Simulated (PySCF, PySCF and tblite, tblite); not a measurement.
# C₆H₁₁NS: a path driven as rotation about a bond, and NMR exchange, part 2 of 3

PySCF and tblite. Atoms count from 0. The steps go on from the part before.

### Step 10. Shieldings, end: PBE0/pcSseg-1

The job: settings as JSON, then the geometry in Å.

```
{"job": {"kind": "nmr", "xc": "PBE0", "basis": "pcSseg-1", "pop": false}, "charge": 0, "multiplicity": 1}
C      1.727749     1.332585    -1.264274
C      2.056362     0.439493    -0.339910
C      1.222167     0.021838     0.787647
S      1.901982     0.213842     2.286140
N     -0.015508    -0.462376     0.631223
C     -0.778300    -0.810415     1.807364
C     -0.632835    -0.720816    -0.650131
C     -1.799312     0.226287    -0.926970
H      0.752877     1.788168    -1.308053
H      2.442281     1.667617    -1.996360
H      3.070593     0.065718    -0.286938
H     -1.625671    -1.429399     1.524569
H     -0.140962    -1.356144     2.506358
H     -1.133586     0.087837     2.317489
H      0.123617    -0.620416    -1.429711
H     -0.995841    -1.755473    -0.655062
H     -2.588602     0.095790    -0.191077
H     -2.208983     0.025681    -1.913209
H     -1.468001     1.260861    -0.891194
```

The program printed:

```text
coarse grid: 16024 points
cycle   1  E = -687.5066260597  dE =  1.043e+00  |g| = 4.869e-01  |ddm| = 3.880e+00
cycle   2  E = -687.3721057870  dE =  1.345e-01  |g| = 8.798e-01  |ddm| = 1.580e+00
cycle   3  E = -687.5708619168  dE = -1.988e-01  |g| = 1.759e-01  |ddm| = 1.121e+00
cycle   4  E = -687.5787269127  dE = -7.865e-03  |g| = 4.051e-02  |ddm| = 2.299e-01
cycle   5  E = -687.5791558660  dE = -4.290e-04  |g| = 9.830e-03  |ddm| = 5.652e-02
cycle   6  E = -687.5791792993  dE = -2.343e-05  |g| = 3.624e-03  |ddm| = 1.387e-02
cycle   7  E = -687.5791818805  dE = -2.581e-06  |g| = 1.312e-03  |ddm| = 4.181e-03
final grid: 149080 points
cycle   8  E = -687.6290518773  dE = -4.551e-05  |g| = 1.118e-02  |ddm| = 3.889e-02
cycle   9  E = -687.6289904740  dE =  6.140e-05  |g| = 1.824e-02  |ddm| = 3.142e-02
cycle  10  E = -687.6290822029  dE = -9.173e-05  |g| = 3.559e-03  |ddm| = 2.438e-02
cycle  11  E = -687.6290853228  dE = -3.120e-06  |g| = 4.110e-04  |ddm| = 3.550e-03
cycle  12  E = -687.6290853577  dE = -3.486e-08  |g| = 1.734e-04  |ddm| = 6.188e-04
cycle  13  E = -687.6290853638  dE = -6.135e-09  |g| = 5.829e-05  |ddm| = 1.743e-04
cycle  14  E = -687.6290853646  dE = -7.517e-10  |g| = 1.772e-05  |ddm| = 7.212e-05
converged SCF energy = -687.6290853646

GIAO shielding tensors (ppm)
atom      isotropic    diamagn.    paramagn.     s11        s22        s33       span
  0 C       69.027     256.603    -187.575    -33.270     70.894    169.459    202.729
  1 C       42.214     257.147    -214.933    -72.518     65.487    133.672    206.190
  2 C      -17.102     253.441    -270.543   -146.243    -14.211    109.147    255.390
  3 S      128.082    1057.628    -929.546   -371.544     85.093    670.696   1042.240
  4 N       90.562     333.367    -242.805    -50.185    146.680    175.191    225.376
  5 C      144.499     245.664    -101.165    124.024    137.400    172.072     48.048
  6 C      135.467     247.799    -112.332    114.775    122.588    169.037     54.262
  7 C      169.231     249.548     -80.317    153.103    167.716    186.873     33.771
  8 H       26.642      33.555      -6.913     22.259     26.986     30.681      8.422
  9 H       26.381      28.831      -2.450     23.601     26.692     28.852      5.251
 10 H       24.864      30.186      -5.322     22.384     23.484     28.724      6.341
 11 H       29.078      30.719      -1.641     24.637     28.696     33.900      9.263
 12 H       27.077      29.589      -2.513     21.519     27.471     32.239     10.720
 13 H       28.503      29.943      -1.439     25.093     25.489     34.928      9.836
 14 H       26.984      33.259      -6.276     22.704     27.283     30.964      8.260
 15 H       28.632      31.832      -3.200     24.344     27.643     33.909      9.565
 16 H       30.087      31.037      -0.950     25.443     29.824     34.995      9.552
 17 H       30.649      29.575       1.074     26.501     27.315     38.132     11.630
 18 H       30.566      31.990      -1.423     26.580     29.711     35.408      8.828
```

It took 31 s on 1 thread of Intel Xeon Platinum 8488C, shared host; peak memory 0.9 GiB.

Key values: HOMO -5.81 eV, LUMO -1.17 eV; dipole 4.89 D.

### Step 11. Single-point energy, saddle of leg 1: PBE0/pcSseg-1

The job: settings as JSON, then the geometry in Å.

```
{"job": {"kind": "sp", "xc": "PBE0", "basis": "pcSseg-1", "pop": false}, "charge": 0, "multiplicity": 1}
C      2.529414     0.468961    -1.309515
C      1.671140     0.947667    -0.424657
C      1.090768     0.151504     0.672751
S      1.928948     0.100876     2.092656
N     -0.072802    -0.483715     0.493234
C     -0.651227    -1.237291     1.579347
C     -0.874824    -0.313645    -0.698117
C     -2.029978     0.660790    -0.471705
H      2.804974    -0.572589    -1.321041
H      2.996585     1.100176    -2.045731
H      1.422475     2.002280    -0.404308
H     -1.366864    -1.954161     1.182455
H      0.143230    -1.764047     2.108983
H     -1.150818    -0.579599     2.295320
H     -0.230472     0.056850    -1.498083
H     -1.267112    -1.291985    -0.994528
H     -2.707030     0.287466     0.292287
H     -2.587846     0.792087    -1.394756
H     -1.648563     1.628375    -0.154590
```

The program printed:

```text
coarse grid: 16024 points
cycle   1  E = -687.5063533659  dE =  1.038e+00  |g| = 4.925e-01  |ddm| = 3.879e+00
cycle   2  E = -687.3729045702  dE =  1.334e-01  |g| = 8.845e-01  |ddm| = 1.566e+00
cycle   3  E = -687.5710170565  dE = -1.981e-01  |g| = 1.798e-01  |ddm| = 1.113e+00
cycle   4  E = -687.5792456563  dE = -8.229e-03  |g| = 3.942e-02  |ddm| = 2.335e-01
cycle   5  E = -687.5796447929  dE = -3.991e-04  |g| = 1.020e-02  |ddm| = 5.389e-02
cycle   6  E = -687.5796687737  dE = -2.398e-05  |g| = 3.473e-03  |ddm| = 1.183e-02
cycle   7  E = -687.5796714637  dE = -2.690e-06  |g| = 1.061e-03  |ddm| = 3.874e-03
final grid: 149080 points
cycle   8  E = -687.6282313737  dE = -3.287e-05  |g| = 1.117e-02  |ddm| = 3.289e-02
cycle   9  E = -687.6281647050  dE =  6.667e-05  |g| = 1.888e-02  |ddm| = 3.219e-02
cycle  10  E = -687.6282622524  dE = -9.755e-05  |g| = 3.394e-03  |ddm| = 2.446e-02
cycle  11  E = -687.6282649835  dE = -2.731e-06  |g| = 3.612e-04  |ddm| = 3.139e-03
cycle  12  E = -687.6282650125  dE = -2.896e-08  |g| = 1.790e-04  |ddm| = 5.632e-04
cycle  13  E = -687.6282650200  dE = -7.456e-09  |g| = 5.693e-05  |ddm| = 1.755e-04
cycle  14  E = -687.6282650208  dE = -8.131e-10  |g| = 2.050e-05  |ddm| = 7.649e-05
converged SCF energy = -687.6282650208
```

Run time: 15 s. Hardware: 1 thread of Intel Xeon Platinum 8488C, shared host; peak memory 0.69 GiB.

This run: HOMO -5.72 eV, LUMO -0.66 eV; dipole 4.85 D.

**Single-point energy, minimum 1: PBE0/pcSseg-1**

The job: settings as JSON, then the geometry in Å.

```
{"job": {"kind": "sp", "xc": "PBE0", "basis": "pcSseg-1", "pop": false}, "charge": 0, "multiplicity": 1}
C      2.299802     0.406424    -1.394113
C      1.833996     0.984026    -0.294241
C      1.081701     0.291953     0.754018
S      1.723775     0.372635     2.277444
N     -0.013543    -0.430435     0.481313
C     -0.626685    -1.188405     1.547003
C     -0.787989    -0.278231    -0.731918
C     -2.055868     0.542584    -0.494761
H      2.080752    -0.620636    -1.637855
H      2.946334     0.933268    -2.074725
H      2.129727     1.992521    -0.038738
H     -1.336617    -1.895164     1.123793
H      0.148300    -1.728557     2.091693
H     -1.137333    -0.534978     2.259135
H     -0.173678     0.219881    -1.481593
H     -1.053062    -1.274133    -1.102936
H     -2.722906     0.044900     0.204015
H     -2.582194     0.681203    -1.435275
H     -1.797842     1.519848    -0.093363
```

The program printed:

```text
coarse grid: 16024 points
cycle   1  E = -687.5077886194  dE =  1.037e+00  |g| = 4.829e-01  |ddm| = 3.877e+00
cycle   2  E = -687.3783666239  dE =  1.294e-01  |g| = 8.653e-01  |ddm| = 1.558e+00
cycle   3  E = -687.5706315779  dE = -1.923e-01  |g| = 1.775e-01  |ddm| = 1.110e+00
cycle   4  E = -687.5786730197  dE = -8.041e-03  |g| = 4.006e-02  |ddm| = 2.309e-01
cycle   5  E = -687.5790891633  dE = -4.161e-04  |g| = 1.015e-02  |ddm| = 5.527e-02
cycle   6  E = -687.5791134116  dE = -2.425e-05  |g| = 3.719e-03  |ddm| = 1.317e-02
cycle   7  E = -687.5791161906  dE = -2.779e-06  |g| = 1.182e-03  |ddm| = 4.043e-03
final grid: 149080 points
cycle   8  E = -687.6288886664  dE = -4.184e-05  |g| = 1.135e-02  |ddm| = 3.856e-02
cycle   9  E = -687.6288220932  dE =  6.657e-05  |g| = 1.880e-02  |ddm| = 3.252e-02
cycle  10  E = -687.6289201584  dE = -9.807e-05  |g| = 3.627e-03  |ddm| = 2.519e-02
cycle  11  E = -687.6289233770  dE = -3.219e-06  |g| = 3.900e-04  |ddm| = 3.547e-03
cycle  12  E = -687.6289234105  dE = -3.350e-08  |g| = 1.677e-04  |ddm| = 6.392e-04
cycle  13  E = -687.6289234165  dE = -6.027e-09  |g| = 5.208e-05  |ddm| = 1.711e-04
cycle  14  E = -687.6289234171  dE = -6.153e-10  |g| = 1.470e-05  |ddm| = 6.392e-05
converged SCF energy = -687.6289234171
```

Wall time 16 s (1 thread of Intel Xeon Platinum 8488C, shared host); peak memory 0.69 GiB.

In short: HOMO -5.82 eV, LUMO -1.25 eV; dipole 4.76 D.

### Step 12. Kinetics and line shapes

The job: settings as JSON, then the geometry in Å.

```
{"job": {"smiles": "C=CC(=S)N(C)CC", "charge": 0, "mult": 1, "motion": "rotation", "what": "diene or enone", "atoms": [1, 2], "drives": [{"terms": [["t", [0, 1, 2, 3], 0.25], ["t", [0, 1, 2, 4], 0.25], ["t", [10, 1, 2, 3], 0.25], ["t", [10, 1, 2, 4], 0.25]], "by": 180, "n": 12}], "study": "path", "level": {"kind": "nmr", "xc": "PBE0", "basis": "pcSseg-1"}, "fields": [80, 270, 800], "first": 2, "seed": 497, "kind": "path"}, "charge": 0, "multiplicity": 1}
C      2.839302     0.849973    -0.997365
C      1.559690     0.748508    -0.659624
C      1.095883    -0.081493     0.448581
S      2.119846    -0.425135     1.705852
N     -0.171889    -0.527520     0.462257
C     -0.649180    -1.235131     1.626454
C     -1.079188    -0.422467    -0.660877
C     -2.033359     0.763399    -0.518585
H      3.594515     0.287569    -0.474133
H      3.167598     1.494021    -1.794277
H      0.813383     1.325057    -1.189301
H     -1.729364    -1.342162     1.572632
H     -0.186050    -2.223626     1.693663
H     -0.379414    -0.683249     2.528387
H     -0.504611    -0.337459    -1.585310
H     -1.655023    -1.351461    -0.715730
H     -2.624182     0.671609     0.389507
H     -2.708137     0.800995    -1.369635
H     -1.479623     1.697825    -0.469958
```

The program printed:

```text
stationary points (kcal/mol above the start)
  n  kind          group   xTB      DFT    lowest mode
  0  minimum      C1       0.00     0.00      53.8
  1  saddle       C1       1.40     1.66     -76.1
  2  intermediate C1       0.82     1.19      55.7
  3  saddle       C1       4.33     5.68    -106.2
  4  minimum      C1       0.80     0.99      49.0

GFN2-xTB energies: T/K, barrier G, reaction G (kcal/mol), k forward, k back (1/s)
 150.00     4.72     0.76   4.19e+05    5.3e+06
 200.00     4.83     0.75   2.17e+07   1.42e+08
 250.00     4.96     0.73   2.39e+08   1.04e+09
 298.15     5.10     0.71   1.14e+09   3.78e+09
 350.00     5.25     0.69   3.83e+09   1.03e+10
 400.00     5.40     0.66   9.24e+09   2.12e+10
 500.00     5.73     0.61   3.21e+10    5.9e+10

PBE0/pcSseg-1 + D3(BJ) energies: T/K, barrier G, reaction G (kcal/mol), k forward, k back (1/s)
 150.00     6.07     0.95   4.52e+03   1.09e+05
 200.00     6.18     0.94   7.28e+05   7.73e+06
 250.00     6.31     0.92   1.58e+07   1.01e+08
 298.15     6.45     0.90   1.17e+08   5.37e+08
 350.00     6.60     0.88   5.52e+08   1.96e+09
 400.00     6.75     0.86    1.7e+09   4.98e+09
 500.00     7.08     0.80   8.34e+09   1.87e+10
```

Barriers by level (kcal/mol; entropies in cal/(mol K)). Zero-point and thermal terms come from xTB in every row. ΔG‡ leaves symmetry out; the rate counts one path and all 2 saddles; effective ΔG‡, where given, is the barrier that would give that rate by Eyring's equation alone:

```csv
level,ΔE‡,with zero-point,ΔH‡,ΔS‡,ΔG‡ (298 K),ΔE of reaction,k at 298 K (1/s),effective ΔG‡
GFN2-xTB,4.33,4.49,3.91,-4.0,5.10,0.80,1.1e+09,5.10
PBE0/pcSseg-1 + D3(BJ),5.68,5.84,5.26,-4.0,6.45,0.99,1.2e+08,6.45
```

Sites that the driver pairs across this motion, and where their lines would merge (no couplings; faster rotations or exchange between molecules can average them sooner):

| nucleus | sites: shielding (ppm) | proton frequency (MHz) | spread (Hz) | coalescence (K) | lines at 298 K |
| --- | --- | --- | --- | --- | --- |
| 13C | C0: 46.4; C0 (end): 69.0 | 800 | 4563 | not given | – |
| 1H | H8: 24.54; H8 (end): 26.64 | 800 | 1681 | not given | – |
| 13C | C1: 50.3; C1 (end): 42.2 | 800 | 1633 | not given | – |
| 1H | H14: 27.91; H14 (end): 26.98 | 800 | 742 | not given | – |
| 15N | N4: 99.5; N4 (end): 90.6 | 800 | 726 | not given | – |
| 13C | C5: 142.2; C5 (end): 144.5 | 800 | 467 | not given | – |
| 1H | H9: 25.81; H9 (end): 26.38 | 800 | 460 | not given | – |
| 13C | C7: 171.0; C7 (end): 169.2 | 800 | 356 | not given | – |

A dash: the driver gave no coalescence for this row (it judged the minor form too scarce).

Rows that set an atom against itself at the end compare its shielding in the two forms.

### Step 13. Shieldings, start: PBE0/pcSseg-1 in tetrahydrofuran

The job: settings as JSON, then the geometry in Å.

```
{"job": {"kind": "nmr", "xc": "PBE0", "basis": "pcSseg-1", "solvent": "tetrahydrofuran", "pop": false}, "charge": 0, "multiplicity": 1}
C      2.839302     0.849973    -0.997365
C      1.559690     0.748508    -0.659624
C      1.095883    -0.081493     0.448581
S      2.119846    -0.425135     1.705852
N     -0.171889    -0.527520     0.462257
C     -0.649180    -1.235131     1.626454
C     -1.079188    -0.422467    -0.660877
C     -2.033359     0.763399    -0.518585
H      3.594515     0.287569    -0.474133
H      3.167598     1.494021    -1.794277
H      0.813383     1.325057    -1.189301
H     -1.729364    -1.342162     1.572632
H     -0.186050    -2.223626     1.693663
H     -0.379414    -0.683249     2.528387
H     -0.504611    -0.337459    -1.585310
H     -1.655023    -1.351461    -0.715730
H     -2.624182     0.671609     0.389507
H     -2.708137     0.800995    -1.369635
H     -1.479623     1.697825    -0.469958
```

The program printed:

```text
coarse grid: 16024 points
cycle   1  E = -687.5284039426  dE =  1.019e+00  |g| = 4.693e-01  |ddm| = 3.925e+00
cycle   2  E = -687.4664849993  dE =  6.192e-02  |g| = 7.106e-01  |ddm| = 1.228e+00
cycle   3  E = -687.5868151474  dE = -1.203e-01  |g| = 1.348e-01  |ddm| = 7.647e-01
cycle   4  E = -687.5911359359  dE = -4.321e-03  |g| = 3.729e-02  |ddm| = 1.686e-01
cycle   5  E = -687.5914436384  dE = -3.077e-04  |g| = 1.154e-02  |ddm| = 3.929e-02
cycle   6  E = -687.5914739560  dE = -3.032e-05  |g| = 3.479e-03  |ddm| = 1.292e-02
cycle   7  E = -687.5914765563  dE = -2.600e-06  |g| = 1.096e-03  |ddm| = 4.149e-03
final grid: 149080 points
cycle   8  E = -687.6414419503  dE = -4.527e-05  |g| = 1.055e-02  |ddm| = 3.858e-02
cycle   9  E = -687.6414124288  dE =  2.952e-05  |g| = 1.468e-02  |ddm| = 2.635e-02
cycle  10  E = -687.6414701790  dE = -5.775e-05  |g| = 2.737e-03  |ddm| = 1.773e-02
cycle  11  E = -687.6414719151  dE = -1.736e-06  |g| = 3.061e-04  |ddm| = 2.397e-03
cycle  12  E = -687.6414719314  dE = -1.625e-08  |g| = 1.452e-04  |ddm| = 4.131e-04
cycle  13  E = -687.6414719360  dE = -4.652e-09  |g| = 4.314e-05  |ddm| = 1.440e-04
cycle  14  E = -687.6414719364  dE = -3.936e-10  |g| = 1.279e-05  |ddm| = 4.551e-05
converged SCF energy = -687.6414719364

GIAO shielding tensors (ppm)
atom      isotropic    diamagn.    paramagn.     s11        s22        s33       span
  0 C       45.029     252.544    -207.515    -67.139     34.763    167.464    234.602
  1 C       48.007     256.477    -208.470    -66.058     54.428    155.650    221.708
  2 C      -15.871     253.684    -269.555   -134.534    -24.212    111.133    245.667
  3 S      246.658    1059.371    -812.713   -133.615    187.836    685.753    819.367
  4 N       83.303     333.706    -250.404    -59.201    133.626    175.484    234.686
  5 C      141.412     245.438    -104.026    122.884    131.338    170.013     47.129
  6 C      136.332     247.722    -111.390    114.135    124.953    169.907     55.772
  7 C      171.541     248.580     -77.040    153.841    172.448    188.333     34.493
  8 H       24.545      31.494      -6.949     20.342     23.649     29.644      9.302
  9 H       25.497      28.412      -2.916     23.081     25.066     28.343      5.262
 10 H       24.631      33.646      -9.015     20.956     22.648     30.290      9.333
 11 H       28.523      30.190      -1.667     23.554     28.808     33.207      9.653
 12 H       28.119      29.269      -1.150     23.841     25.851     34.665     10.824
 13 H       27.830      29.950      -2.120     23.169     27.454     32.866      9.697
 14 H       27.767      32.574      -4.807     23.840     28.121     31.339      7.499
 15 H       28.247      31.318      -3.071     23.682     27.921     33.138      9.455
 16 H       30.180      30.439      -0.258     25.531     29.717     35.293      9.762
 17 H       30.636      28.730       1.907     26.609     26.879     38.421     11.812
 18 H       30.412      31.370      -0.958     25.918     29.842     35.478      9.560
```

It took 33 s on 1 thread of Intel Xeon Platinum 8488C, shared host; peak memory 1.1 GiB.

This run: HOMO -6.08 eV, LUMO -1.60 eV; dipole 6.52 D.

### Step 14. Single-point energy, saddle of leg 2: PBE0/pcSseg-1 in tetrahydrofuran

The job: settings as JSON, then the geometry in Å.

```
{"job": {"kind": "sp", "xc": "PBE0", "basis": "pcSseg-1", "solvent": "tetrahydrofuran", "pop": false}, "charge": 0, "multiplicity": 1}
C      1.747011     0.991588    -1.488756
C      1.781500     0.924636    -0.160511
C      1.062013     0.132924     0.829615
S      1.741821     0.167413     2.352347
N     -0.051040    -0.593610     0.627418
C     -0.646839    -1.222686     1.785128
C     -0.777863    -0.682194    -0.620954
C     -1.596791     0.576653    -0.902746
H      1.095621     0.433006    -2.134644
H      2.432226     1.649975    -1.997320
H      2.520693     1.541181     0.337345
H     -1.601773    -1.666176     1.517831
H      0.018332    -1.995402     2.178523
H     -0.795402    -0.487289     2.580019
H     -0.081051    -0.883680    -1.435106
H     -1.446989    -1.543140    -0.554929
H     -2.315492     0.742381    -0.103719
H     -2.136657     0.467446    -1.839624
H     -0.949321     1.446974    -0.969917
```

The program printed:

```text
coarse grid: 16024 points
cycle   1  E = -687.5213358845  dE =  1.023e+00  |g| = 4.618e-01  |ddm| = 3.916e+00
cycle   2  E = -687.4610803968  dE =  6.026e-02  |g| = 6.979e-01  |ddm| = 1.206e+00
cycle   3  E = -687.5782751893  dE = -1.172e-01  |g| = 1.311e-01  |ddm| = 7.571e-01
cycle   4  E = -687.5823421798  dE = -4.067e-03  |g| = 3.752e-02  |ddm| = 1.618e-01
cycle   5  E = -687.5826497542  dE = -3.076e-04  |g| = 1.245e-02  |ddm| = 4.008e-02
cycle   6  E = -687.5826846163  dE = -3.486e-05  |g| = 3.772e-03  |ddm| = 1.393e-02
cycle   7  E = -687.5826875546  dE = -2.938e-06  |g| = 1.258e-03  |ddm| = 4.007e-03
final grid: 149080 points
cycle   8  E = -687.6316023139  dE = -4.164e-05  |g| = 1.035e-02  |ddm| = 3.729e-02
cycle   9  E = -687.6315692680  dE =  3.305e-05  |g| = 1.495e-02  |ddm| = 2.567e-02
cycle  10  E = -687.6316296083  dE = -6.034e-05  |g| = 2.602e-03  |ddm| = 1.760e-02
cycle  11  E = -687.6316311549  dE = -1.547e-06  |g| = 3.087e-04  |ddm| = 2.240e-03
cycle  12  E = -687.6316311715  dE = -1.661e-08  |g| = 1.410e-04  |ddm| = 3.839e-04
cycle  13  E = -687.6316311757  dE = -4.265e-09  |g| = 4.345e-05  |ddm| = 1.410e-04
cycle  14  E = -687.6316311761  dE = -3.931e-10  |g| = 1.452e-05  |ddm| = 5.158e-05
converged SCF energy = -687.6316311761
```

Wall time 18 s (1 thread of Intel Xeon Platinum 8488C, shared host); peak memory 0.74 GiB.

In short: HOMO -6.12 eV, LUMO -1.76 eV; dipole 6.84 D.

(Part 2 of 3 ends here.)
